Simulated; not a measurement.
# Zr3TiO8: the cell at several levels of theory, part 2 of 3

The system is Zr3TiO8, tetragonal host, a generated structure that needn't be the ground state.

Plane waves. Earlier steps stand in the parts before.

**3. Relaxing with r2SCAN**

It starts from the cell of step 2.

The input, input.yaml:

```yaml
crystal:
  lattice:
    - [3.5670199647, 0.0, 0.0]
    - [0.0, 7.1508997413, 0.0]
    - [0.0, 0.0, 5.3129705577]
  atoms:
    - { symbol: Zr, position: [0.5, 0.2513334637, 0.4989125359] }
    - { symbol: Ti, position: [0.0, 0.0, 0.0096950923] }
    - { symbol: O, position: [0.5, 0.0, 0.3347776963] }
    - { symbol: O, position: [0.0, 0.2377912871, 0.1756177998] }
    - { symbol: O, position: [0.0, 0.2518256803, 0.6865743865] }
    - { symbol: O, position: [0.5, 0.0, 0.8514908797] }
    - { symbol: Zr, position: [0.5, 0.7486665363, 0.4989125359] }
    - { symbol: Zr, position: [0.0, 0.5, -0.0095211098] }
    - { symbol: O, position: [0.5, 0.5, 0.2934950521] }
    - { symbol: O, position: [0.0, 0.7622087129, 0.1756177998] }
    - { symbol: O, position: [0.0, 0.7481743197, 0.6865743865] }
    - { symbol: O, position: [0.5, 0.5, 0.797852945] }
kpoints:
  mp_grid: { grid: [6, 4, 4] }
hamiltonian:
  xc: r2scan
scf:
  occupations: { method: fermi_dirac, width: 0.02 }
relax:
  f_tol: 0.005
  cell: {}
```

What it wrote:

```text
Engine: dft, x86_64-unknown-linux-gnu
Pseudopotentials: kind: paw
Pseudopotential: Zr, paw, valence charge 12, recommended cutoff 500 eV (meta_gga), Zr.paw
Pseudopotential: Ti, paw, valence charge 12, recommended cutoff 500 eV (meta_gga), Ti.paw
Pseudopotential: O, paw, valence charge 6, recommended cutoff 500 eV (meta_gga), O.paw
Functional definition: r2SCAN
  parameter k0 = 0.174
  parameter k1 = 0.065
  parameter a1 = 4.9479
  exchange = r2scan_x(k0 = k0, k1 = k1, a1 = a1)
  correlation = r2scan_c
Crystal: 12 atoms, lattice volume = 135.520 Å³
Basis set: ecut = 500 eV, 3473 PW (Γ), exchange–correlation on 108×216×160 points (64 copies of the dense FFT grid, shifted against one another)
Bands: 60, of which v1, the nominal top of the filled ones, is band 48 counted from 1 (47 counted from 0)
Symmetry: 4 space group operations
Space group: Pmm2 (ITA 25), of the structure as read, at distance tolerance 5.1e-5 Å
k-points: 36 of 96 (time reversal used)
Non-local potential: Zr, projectors of the file, l = 0: 3, l = 1: 2, l = 2: 2, l = 3: 2
Non-local potential: Ti, projectors of the file, l = 0: 3, l = 1: 2, l = 2: 3, l = 3: 1
Non-local potential: O, projectors of the file, l = 0: 2, l = 1: 2, l = 2: 1
PAW form: soft (Blöchl's): semilocal exchange-correlation on the pseudo side does not see the compensation charge
PAW frozen core: Zr, regenerated for the run's functional (the file was generated under x = pbe(κ = 0.804, μ = 0.2195149727645171), c = pbe(β = 0.06672455060314922))
PAW frozen core: Ti, regenerated for the run's functional (the file was generated under x = pbe(κ = 0.804, μ = 0.2195149727645171), c = pbe(β = 0.06672455060314922))
PAW frozen core: O, regenerated for the run's functional (the file was generated under x = pbe(κ = 0.804, μ = 0.2195149727645171), c = pbe(β = 0.06672455060314922))
PAW one-centre angular grid: Zr, 590 points (default); XC on 160 Gauss nodes
PAW one-centre angular grid: Ti, 590 points (default); XC on 160 Gauss nodes
PAW one-centre angular grid: O, 302 points (default); XC on 160 Gauss nodes
Initial density: superposition of atomic densities (neutral atoms: chi_scale 0, normalization atom), corrected by the library's trained network
Initial wavefunctions: pseudopotential atomic-orbital guess
Functional: x = r2scan, c = r2scan; τ floored in thin density (d = 2e-4 eV/Å³)
SCF iter   1: F=—  HF=-19659.844792 eV  |F-HF|=—  |Δ(HF+E_count)|=         —  Δρ=1.97e-2  dr2=6.47e-1  dr2_τ=7.56e-1  ethr=1.77e-3  ⟨swp⟩=5.9  Hψ=8256  notcnv=0  defer=39
preconditioner: auto → Resta (q_TF=auto, 2.576 Å⁻¹)  ε∞=4.3  [insulator: Δε(μ)=3.507 eV  Ē_g=16.008 eV  σ=0.020 eV  W_gap=1.00  n_scr=42 (ndim 8)  ℏωp=28.9 eV  f_vac=0.017  D(μ)=0.00/eV (n_scr^D=0)  ε∞_Penn≈4.3]
SCF iter   2: F=—  HF=-19660.025707 eV  |F-HF|=—  |Δ(HF+E_count)|=   1.81e-1  Δρ=1.05e-2  dr2=1.06e-1  dr2_τ=3.42e-2  ethr=6.74e-4  ⟨swp⟩=3.0  Hψ=4315  notcnv=0  defer=263
SCF iter   3: F=—  HF=-19660.014526 eV  |F-HF|=—  |Δ(HF+E_count)|=   1.12e-2  Δρ=4.28e-3  dr2=1.64e-2  dr2_τ=2.02e-3  ethr=1.11e-4  ⟨swp⟩=2.8  Hψ=3087  notcnv=0  defer=155
automatic band count: iteration 3 solves 57 bands in place of 60: the levels show a gap, and the empty bands left out lie too high to hold charge; the band table lists the bands solved (type scf.n_extra_bands for more)
SCF iter   4: F=—  HF=-19660.013596 eV  |F-HF|=—  |Δ(HF+E_count)|=   9.29e-4  Δρ=1.72e-3  dr2=2.84e-3  dr2_τ=4.82e-4  ethr=1.71e-5  ⟨swp⟩=2.0  Hψ=2896  notcnv=0  defer=155
SCF iter   5: F=—  HF=-19660.013265 eV  |F-HF|=—  |Δ(HF+E_count)|=   3.31e-4  Δρ=4.11e-4  dr2=1.31e-4  dr2_τ=2.30e-5  ethr=2.95e-6  ⟨swp⟩=2.0  Hψ=3040  notcnv=0  defer=155
SCF iter   6: F=—  HF=-19660.013196 eV  |F-HF|=—  |Δ(HF+E_count)|=   6.88e-5  Δρ=1.55e-4  dr2=3.34e-5  dr2_τ=3.36e-6  ethr=1.36e-7  ⟨swp⟩=2.0  Hψ=3489  notcnv=0  defer=155
SCF iter   7: F=—  HF=-19660.013517 eV  |F-HF|=—  |Δ(HF+E_count)|=   3.21e-4  Δρ=5.76e-5  dr2=5.11e-6  dr2_τ=3.40e-7  ethr=3.48e-8  ⟨swp⟩=2.0  Hψ=2868  notcnv=0  defer=155
SCF iter   8: F=—  HF=-19660.013517 eV  |F-HF|=—  |Δ(HF+E_count)|=   3.00e-7  Δρ=1.73e-5  dr2=4.55e-7  dr2_τ=3.20e-8  ethr=5.32e-9  ⟨swp⟩=2.0  Hψ=2993  notcnv=0  defer=155
SCF iter   9: F=—  HF=-19660.013517 eV  |F-HF|=—  |Δ(HF+E_count)|=   5.71e-9  Δρ=9.48e-6  dr2=1.41e-7  dr2_τ=8.91e-9  ethr=1.04e-10  ⟨swp⟩=4.1  Hψ=6762  notcnv=0
SCF iter  10: F=-19660.013517 eV  HF=-19660.013517 eV  |F-HF|=2.50e-9  |Δ(HF+E_count)|=   1.90e-8  Δρ=2.09e-6  dr2=6.13e-9  dr2_τ=7.56e-10  ethr=1.04e-10  ⟨swp⟩=4.0  Hψ=6491  notcnv=0
SCF 1 converged in 10 iterations: F = -19660.013517 eV  dr2 = 6.13e-9
relax step   1: F+E_penalty+E_count = -19660.01351711 eV  Δ(F+E_penalty+E_count) = +0.000e0 eV  max|allowed force component| = 7.771e-2 eV/Å  Δτ_max = 0.0000 Å  P = -4.231 GPa  Ω = 135.520 Å³  (10 SCF iters, dr2 threshold 1.00e-7 eV, accepted)
Crystal: 12 atoms, lattice volume = 132.112 Å³
Basis set: ecut = 500 eV, 3383 PW (Γ), exchange–correlation on 108×216×160 points (64 copies of the dense FFT grid, shifted against one another)
Initial density: handed on by an earlier stage of this run
Initial wavefunctions: those handed on with the density
iter 1 solved again at ethr=2.16e-5 eV; its pass at ethr=3.10e-3 eV (dr2=2.08e-2 eV) is discarded
SCF iter   1: F=—  HF=-19660.012096 eV  |F-HF|=—  |Δ(HF+E_count)|=         —  Δρ=4.11e-3  dr2=2.14e-2  dr2_τ=1.03e-1  ethr=2.16e-5  ⟨swp⟩=2.5  Hψ=10460  notcnv=0
automatic band count: iteration 1 solves 55 bands in place of 60: the levels show a gap, and the empty bands left out lie too high to hold charge; the band table lists the bands solved (type scf.n_extra_bands for more)
preconditioner: auto → Resta (q_TF=auto, 2.587 Å⁻¹)  ε∞=4.7  [insulator: Δε(μ)=3.088 eV  Ē_g=15.241 eV  σ=0.020 eV  W_gap=1.00  n_scr=42 (ndim 8)  ℏωp=29.3 eV  f_vac=0.013  D(μ)=0.00/eV (n_scr^D=0)  ε∞_Penn≈4.7]
SCF iter   2: F=—  HF=-19660.053718 eV  |F-HF|=—  |Δ(HF+E_count)|=   4.16e-2  Δρ=1.80e-3  dr2=3.93e-3  dr2_τ=6.95e-4  ethr=2.16e-5  ⟨swp⟩=3.1  Hψ=3943  notcnv=0  defer=2
SCF iter   3: F=—  HF=-19660.053618 eV  |F-HF|=—  |Δ(HF+E_count)|=   1.00e-4  Δρ=1.03e-3  dr2=1.49e-3  dr2_τ=1.17e-4  ethr=4.09e-6  ⟨swp⟩=2.1  Hψ=3809  notcnv=0  defer=2
SCF iter   4: F=—  HF=-19660.053248 eV  |F-HF|=—  |Δ(HF+E_count)|=   3.70e-4  Δρ=4.30e-4  dr2=2.64e-4  dr2_τ=3.88e-5  ethr=1.55e-6  ⟨swp⟩=2.0  Hψ=3043  notcnv=0  defer=2
SCF iter   5: F=—  HF=-19660.053560 eV  |F-HF|=—  |Δ(HF+E_count)|=   3.12e-4  Δρ=1.31e-4  dr2=2.01e-5  dr2_τ=2.19e-6  ethr=2.75e-7  ⟨swp⟩=2.0  Hψ=2890  notcnv=0  defer=2
SCF iter   6: F=—  HF=-19660.053565 eV  |F-HF|=—  |Δ(HF+E_count)|=   5.49e-6  Δρ=5.94e-5  dr2=3.91e-6  dr2_τ=6.34e-7  ethr=2.09e-8  ⟨swp⟩=2.0  Hψ=2996  notcnv=0  defer=2
SCF iter   7: F=-19660.053565 eV  HF=-19660.053565 eV  |F-HF|=1.66e-7  |Δ(HF+E_count)|=   9.83e-8  Δρ=2.25e-5  dr2=4.77e-7  dr2_τ=8.32e-8  ethr=1.25e-9  ⟨swp⟩=4.7  Hψ=6751  notcnv=0
SCF 2 converged in 7 iterations: F = -19660.053565 eV  dr2 = 4.77e-7
relax step   2: F+E_penalty+E_count = -19660.05356531 eV  Δ(F+E_penalty+E_count) = -4.005e-2 eV  max|allowed force component| = 1.667e-1 eV/Å  Δτ_max = 0.0165 Å  P = +0.911 GPa  Ω = 132.112 Å³  energy of the carried Pulay correction = +2.525e-3 eV  (7 SCF iters, dr2 threshold 1.20e-6 eV, accepted)
Crystal: 12 atoms, lattice volume = 132.382 Å³
Basis set: ecut = 500 eV, 3399 PW (Γ), exchange–correlation on 108×216×160 points (64 copies of the dense FFT grid, shifted against one another)
iter 1 solved again at ethr=1.34e-6 eV; its pass at ethr=3.10e-3 eV (dr2=1.28e-3 eV) is discarded
SCF iter   1: F=—  HF=-19660.054345 eV  |F-HF|=—  |Δ(HF+E_count)|=         —  Δρ=9.08e-4  dr2=1.20e-3  dr2_τ=1.77e-2  ethr=1.34e-6  ⟨swp⟩=2.1  Hψ=9470  notcnv=0
automatic band count: iteration 1 solves 55 bands in place of 60: the levels show a gap, and the empty bands left out lie too high to hold charge; the band table lists the bands solved (type scf.n_extra_bands for more)
preconditioner: auto → Resta (q_TF=auto, 2.586 Å⁻¹)  ε∞=4.7  [insulator: Δε(μ)=3.062 eV  Ē_g=15.182 eV  σ=0.020 eV  W_gap=1.00  n_scr=42 (ndim 8)  ℏωp=29.2 eV  f_vac=0.017  D(μ)=0.00/eV (n_scr^D=0)  ε∞_Penn≈4.7]
SCF iter   2: F=—  HF=-19660.056398 eV  |F-HF|=—  |Δ(HF+E_count)|=   2.05e-3  Δρ=4.66e-4  dr2=2.36e-4  dr2_τ=2.34e-5  ethr=1.25e-6  ⟨swp⟩=2.1  Hψ=3628  notcnv=0
SCF iter   3: F=—  HF=-19660.056381 eV  |F-HF|=—  |Δ(HF+E_count)|=   1.72e-5  Δρ=2.06e-4  dr2=5.61e-5  dr2_τ=6.62e-6  ethr=2.46e-7  ⟨swp⟩=2.0  Hψ=2860  notcnv=0
SCF iter   4: F=—  HF=-19660.056385 eV  |F-HF|=—  |Δ(HF+E_count)|=   3.48e-6  Δρ=1.02e-4  dr2=1.20e-5  dr2_τ=1.82e-6  ethr=5.84e-8  ⟨swp⟩=2.0  Hψ=3054  notcnv=0
SCF iter   5: F=-19660.056384 eV  HF=-19660.056384 eV  |F-HF|=3.19e-7  |Δ(HF+E_count)|=   3.94e-7  Δρ=3.82e-5  dr2=1.13e-6  dr2_τ=1.32e-7  ethr=1.25e-9  ⟨swp⟩=3.0  Hψ=8338  notcnv=0
SCF 3 converged in 5 iterations: F = -19660.056384 eV  dr2 = 1.13e-6
relax step   3: F+E_penalty+E_count = -19660.05638444 eV  Δ(F+E_penalty+E_count) = -2.819e-3 eV  max|allowed force component| = 6.313e-2 eV/Å  Δτ_max = 0.0124 Å  P = +0.239 GPa  Ω = 132.382 Å³  energy of the carried Pulay correction = +2.323e-3 eV  (5 SCF iters, dr2 threshold 1.20e-6 eV, accepted)
[... 11 lines left out ...]
relax step   4: F+E_penalty+E_count = -19660.05766288 eV  Δ(F+E_penalty+E_count) = -1.278e-3 eV  max|allowed force component| = 4.668e-2 eV/Å  Δτ_max = 0.0053 Å  P = -0.062 GPa  Ω = 132.404 Å³  energy of the carried Pulay correction = +2.306e-3 eV  (5 SCF iters, dr2 threshold 6.62e-7 eV, accepted)
[... 12 lines left out ...]
relax step   5: F+E_penalty+E_count = -19660.05847849 eV  Δ(F+E_penalty+E_count) = -8.156e-4 eV  max|allowed force component| = 2.421e-2 eV/Å  Δτ_max = 0.0092 Å  P = -0.103 GPa  Ω = 132.233 Å³  energy of the carried Pulay correction = +2.434e-3 eV  (7 SCF iters, dr2 threshold 1.36e-7 eV, accepted)
[... 10 lines left out ...]
relax step   6: F+E_penalty+E_count = -19660.05866388 eV  Δ(F+E_penalty+E_count) = -1.854e-4 eV  max|allowed force component| = 7.865e-3 eV/Å  Δτ_max = 0.0035 Å  P = -0.003 GPa  Ω = 132.125 Å³  energy of the carried Pulay correction = +2.515e-3 eV  (5 SCF iters, dr2 threshold 9.55e-8 eV, accepted)
[... 12 lines left out ...]
relax step   7: F+E_penalty+E_count = -19660.05867823 eV  Δ(F+E_penalty+E_count) = -1.435e-5 eV  max|allowed force component| = 6.072e-3 eV/Å  Δτ_max = 0.0012 Å  P = -0.005 GPa  Ω = 132.127 Å³  energy of the carried Pulay correction = +2.514e-3 eV  (7 SCF iters, dr2 threshold 3.87e-9 eV, accepted)
[... 10 lines left out ...]
relax step   8: F+E_penalty+E_count = -19660.05868448 eV  Δ(F+E_penalty+E_count) = -6.244e-6 eV  max|allowed force component| = 2.468e-3 eV/Å  Δτ_max = 0.0008 Å  P = -0.002 GPa  Ω = 132.125 Å³  energy of the carried Pulay correction = +2.515e-3 eV  (6 SCF iters, dr2 threshold 2.30e-9 eV, accepted)
Initial wavefunctions: pseudopotential atomic-orbital guess (no wavefunctions were taken with the density)
iter 1 solved again at ethr=2.89e-8 eV; its pass at ethr=3.10e-3 eV (dr2=2.78e-5 eV) is discarded
SCF iter   1: F=—  HF=-19660.055911 eV  |F-HF|=—  |Δ(HF+E_count)|=         —  Δρ=9.42e-5  dr2=1.13e-6  dr2_τ=7.33e-6  ethr=2.89e-8  ⟨swp⟩=3.8  Hψ=14323  notcnv=0
preconditioner: auto → Resta (q_TF=auto, 2.587 Å⁻¹)  ε∞=4.4  [insulator: Δε(μ)=3.052 eV  Ē_g=15.835 eV  σ=0.020 eV  W_gap=1.00  n_scr=42 (ndim 8)  ℏωp=29.3 eV  f_vac=0.017  D(μ)=0.00/eV (n_scr^D=0)  ε∞_Penn≈4.4]
SCF iter   2: F=—  HF=-19660.056148 eV  |F-HF|=—  |Δ(HF+E_count)|=   2.38e-4  Δρ=4.93e-5  dr2=3.36e-7  dr2_τ=4.40e-7  ethr=1.18e-9  ⟨swp⟩=2.8  Hψ=4071  notcnv=0
SCF iter   3: F=—  HF=-19660.056149 eV  |F-HF|=—  |Δ(HF+E_count)|=   5.99e-7  Δρ=1.09e-5  dr2=1.06e-7  dr2_τ=2.44e-8  ethr=3.50e-10  ⟨swp⟩=2.0  Hψ=3321  notcnv=0
SCF iter   4: F=—  HF=-19660.056149 eV  |F-HF|=—  |Δ(HF+E_count)|=   2.01e-8  Δρ=1.72e-6  dr2=3.35e-9  dr2_τ=4.47e-10  ethr=1.10e-10  ⟨swp⟩=2.0  Hψ=3203  notcnv=0
SCF iter   5: F=—  HF=-19660.056149 eV  |F-HF|=—  |Δ(HF+E_count)|=  2.66e-10  Δρ=8.95e-7  dr2=6.15e-10  dr2_τ=1.24e-10  ethr=3.49e-12  ⟨swp⟩=2.3  Hψ=3301  notcnv=0
SCF iter   6: F=-19660.056149 eV  HF=-19660.056149 eV  |F-HF|=2.18e-11  |Δ(HF+E_count)|=  2.04e-10  Δρ=2.54e-7  dr2=6.09e-11  dr2_τ=1.32e-11  ethr=1.00e-12  ⟨swp⟩=5.2  Hψ=7664  notcnv=0
SCF 9 converged in 6 iterations: F = -19660.056149 eV  dr2 = 6.09e-11
relax step   9: F+E_penalty+E_count = -19660.05614907 eV  Δ(F+E_penalty+E_count) = +2.535e-3 eV  max|allowed force component| = 2.465e-3 eV/Å  Δτ_max = 0.0000 Å  P = +0.010 GPa  Ω = 132.125 Å³  stress off target by 1.53e-2 GPa  SCF on the basis re-selected at this cell (its energy is not comparable with the rows above)  (6 SCF iters)
basis re-selected at this cell: Δ(F+E_penalty+E_count) = +2.535e-3 eV, ΔP = +0.012 GPa vs the last step (what re-selecting the basis moved, of the pressure what is left beyond the Pulay correction that the steps carried, after the strain that the cell walked since its last selection, with what the two solves' SCF thresholds leave and, on support functions, any second-order correction that the steps lacked; it is no measure of the basis error at this ecutwfc). This SCF's stress stands 1.53e-2 GPa from its target on what of the cell is left free (relax.cell.stress_tol is 5.00e-2 GPa) and its largest allowed force component is 2.47e-3 eV/Å (relax.f_tol is 5.00e-3 eV/Å): within both
SCF converged after 6 iterations
Free energy (F): -19660.056149 eV
Harris-Foulkes:  -19660.056149 eV  (|F-HF|=2.18e-11)
Internal energy: -19660.056149 eV  (E = F + TS)
E sigma→0 (E₀):  -19660.056149 eV
Fermi energy:    12.091727 eV
--- Per-component energies (eV) ---
  E_band       = -480.251806
  E_kinetic    = 2693.546191
  E_local      = -4987.352382  (includes V_loc(G=0)·N_el)
  E_nonlocal   = 606.067591
  E_hartree    = 1720.009842
  E_xc         = -1157.930454
  E_vxc        = -1625.484432  (∫ρ·V_xc dr)
  E_paw        = -11242.593980  (= ΣΔE_a)
  E_vpaw       = -707.679822  (= ΣTr[D̂ρ^β])
  E_aug_tail   = 0.008333  (compensation charges beyond the density's cutoff)
  E_vtau       = 100.622961  (kinetic-family band-sum trace: ∫τ·v_τ [+ j·A + Jᵃ·Aᵃ] dr)
  E_ewald      = -7290.808080
  E_core_change = -1.003209  (= ΣΔE_core)
  E_smearing   = -0.000000  (= −TS)
  E_closure    = 0.000000  (closes the sum)
  Σ components = -19660.056149   (vs F -19660.056149, Δ=0.00e0)
--- Forces (eV/Å), atoms counted from 1 ---
  atom   1  Zr     0.00000000    -0.00246531    -0.00124642
  atom   2  Ti     0.00000000     0.00000000    -0.00108726
  atom   3  O     -0.00000000    -0.00000000     0.00234656
  atom   4  O      0.00000000     0.00021081    -0.00045405
  atom   5  O      0.00000000     0.00041972     0.00084947
  atom   6  O      0.00000000    -0.00000000    -0.00057262
  atom   7  Zr     0.00000000     0.00246531    -0.00124642
  atom   8  Zr    -0.00000000     0.00000000     0.00194952
  atom   9  O     -0.00000000    -0.00000000    -0.00042275
  atom  10  O      0.00000000    -0.00021081    -0.00045405
  atom  11  O      0.00000000    -0.00041972     0.00084947
  atom  12  O      0.00000000    -0.00000000    -0.00053093
  max |Σ_I F_I| component: 1.95e-5 eV/Å
--- Stress (GPa, compression-positive) ---
        0.015322      -0.000000       0.000000
       -0.000000       0.003232       0.000000
        0.000000       0.000000       0.012914
  P = ⅓ Tr σ = 0.0105 GPa (0.105 kbar)
--- Band table (eV; the first three rows and the last of 36) ---
  k-point 0: bands = ["-48.4082", "-38.6778", "-38.3535", "-38.3325", "-23.6141", "-23.5704", "-23.4542", "-16.3925", "-16.2569", "-16.1379", "-15.9401", "-15.8582", "-15.8055", "-15.6410", "-15.6295", "-15.6174", "-8.2831", "-7.1877", "-7.1090", "-6.8396", "-6.5519", "-6.4916", "-6.4559", "-6.0405", "5.4892", "5.6397", "5.7420", "5.8877", "6.0598", "6.2355", "7.3055", "7.3115", "7.3577", "7.4304", "7.8172", "7.9812", "8.1290", "8.2859", "8.7512", "8.8213", "8.8470", "9.0778", "9.2165", "9.9352", "10.1366", "10.2661", "10.3238", "10.3951", "13.7650", "13.9554", "15.0129", "15.1386", "15.4357", "15.8912", "15.9071", "16.0906", "16.2180", "16.3873", "16.5869", "17.6003"]
  k-point 1: bands = ["-48.4082", "-38.6772", "-38.3541", "-38.3325", "-23.6140", "-23.5706", "-23.4542", "-16.4251", "-16.1875", "-16.1717", "-15.9355", "-15.8690", "-15.8016", "-15.6430", "-15.6343", "-15.6173", "-8.0493", "-7.2634", "-7.1528", "-6.8683", "-6.7825", "-6.4622", "-6.4115", "-6.0358", "5.8527", "5.9277", "6.0201", "6.1504", "6.2513", "6.4754", "7.0201", "7.0763", "7.2171", "7.3723", "7.4107", "7.8229", "8.4683", "8.5003", "8.6775", "8.7133", "8.7435", "9.2573", "9.2580", "9.2646", "9.8568", "9.9918", "10.2953", "10.3390", "13.7553", "13.9160", "14.9801", "15.3041", "15.4516", "15.6083", "15.8814", "16.0051", "16.1355", "16.5108", "16.6581", "17.7208"]
  k-point 2: bands = ["-48.4082", "-38.6765", "-38.3548", "-38.3325", "-23.6140", "-23.5707", "-23.4541", "-16.4425", "-16.2256", "-16.0450", "-15.9890", "-15.9307", "-15.7553", "-15.6460", "-15.6392", "-15.6172", "-7.4906", "-7.4756", "-7.3129", "-7.1932", "-6.6501", "-6.5401", "-6.4363", "-5.9932", "6.2865", "6.3057", "6.3459", "6.3612", "6.6324", "6.8585", "6.8911", "7.0159", "7.1097", "7.2263", "7.4747", "7.5979", "7.8380", "7.9626", "8.4208", "8.5923", "8.7141", "8.9802", "9.4628", "9.5492", "9.6106", "9.6452", "10.3246", "10.3692", "13.7351", "13.8845", "14.9393", "15.3642", "15.4961", "15.6044", "15.6613", "15.8816", "16.2167", "16.5488", "16.6921", "17.8704"]
  k-point 35: bands = ["-48.4035", "-38.6550", "-38.3224", "-38.3210", "-23.5988", "-23.5679", "-23.5642", "-16.5517", "-16.3505", "-16.2238", "-16.1037", "-16.0234", "-15.9472", "-15.9199", "-15.7317", "-15.7194", "-7.1046", "-7.0541", "-6.9505", "-6.5814", "-6.4517", "-6.3817", "-6.2483", "-6.1414", "6.0803", "6.1866", "6.2767", "6.4228", "6.6317", "6.7683", "6.8849", "6.9917", "7.0601", "7.2772", "7.3657", "7.5473", "8.6183", "8.6839", "8.8708", "8.9024", "9.1345", "9.1897", "9.2110", "9.2255", "9.3784", "9.7406", "9.8494", "9.8546", "13.7280", "14.1626", "14.6322", "14.9209", "15.7096", "15.8589", "15.9381", "16.0245", "16.3515", "16.4202", "16.8116", "17.3417"]
--- Relaxed structure (8 steps of the walk, 8 accepted, 1 SCFs on fresh bases) ---
  F+E_penalty+E_count = -19660.05614907 eV   max|allowed force component| = 2.465e-3 eV/Å   (the final SCF, on the basis selected at the relaxed cell)
  cell:  # Å, volume = 132.1250 Å³
    - [3.5488813270974875, 2.4064568318712255e-18, 2.8211874340632086e-34]
    - [4.824287978978231e-18, 7.10035610408287, -1.2065513475217118e-33]
    - [4.202075100017462e-34, -8.964426880037253e-34, 5.2434064788450785]
  atoms:
    - { symbol: Zr, position: [0.5, 0.24989239730698473, 0.4996067619904347] }
    - { symbol: Ti, position: [2.556135745699878e-34, -1.895219852936375e-21, 0.008217051045437554] }
    - { symbol: O, position: [0.5, -1.8952198529364775e-21, 0.3267404598554639] }
    - { symbol: O, position: [1.7338215649578078e-20, 0.23763548653897626, 0.17942278512865728] }
    - { symbol: O, position: [2.9390207818927695e-19, 0.24918468715552633, 0.6910482901599546] }
    - { symbol: O, position: [0.5, -1.8952198529365806e-21, 0.8452961811364121] }
    - { symbol: Zr, position: [0.5, 0.7501076026930152, 0.4996067619904347] }
    - { symbol: Zr, position: [-1.1545841548295096e-33, 0.5, -0.008224371152155895] }
    - { symbol: O, position: [0.5, 0.5, 0.29241577195330454] }
    - { symbol: O, position: [-1.733821564957971e-20, 0.7623645134610239, 0.17942278512865728] }
    - { symbol: O, position: [-2.939020781892761e-19, 0.7508153128444736, 0.6910482901599546] }
    - { symbol: O, position: [0.5, 0.5, 0.7953992326034449] }
```

Run time: 18 s. Hardware: 1 × NVIDIA H100 80GB HBM3 with 2 threads of AMD EPYC 7R13 (Zen 3), shared host; peak host memory 1.3 GiB.

Ionic steps:

```
step  energy change (meV/atom)  largest force (eV/Å)  pressure (GPa)  volume (Å³/atom)
   1                       0.0                0.0777           -4.23            11.293
   2                      -3.3                0.1667            0.91            11.009
   3                      -3.6                0.0631            0.24            11.032
   4                      -3.7                0.0467           -0.06            11.034
   5                      -3.7                0.0242           -0.10            11.019
   6                      -3.8                0.0079            0.00            11.010
   7                      -3.8                0.0061            0.00            11.011
   8                      -3.8                0.0025            0.00            11.010
   9                      -3.6                0.0025            0.01            11.010
```

Step 9 solves the same cell on a plane-wave basis chosen anew, so the energy can jump there without a move.

The table lists every geometry solved, with passes on a fresh basis, whose energies don't compare exactly with the rows above.

|  | before | after | change |
| --- | --- | --- | --- |
| a (Å) | 3.567 | 3.549 | -0.51 % |
| b (Å) | 7.151 | 7.100 | -0.71 % |
| c (Å) | 5.313 | 5.243 | -1.31 % |
| volume (Å³/atom) | 11.293 | 11.010 | -2.51 % |
| shortest distance (Å) | 1.915 | 1.911 | -0.21 % |
| space group | Pmm2 | Pmm2 | same |

(Part 2 of 3 ends here.)
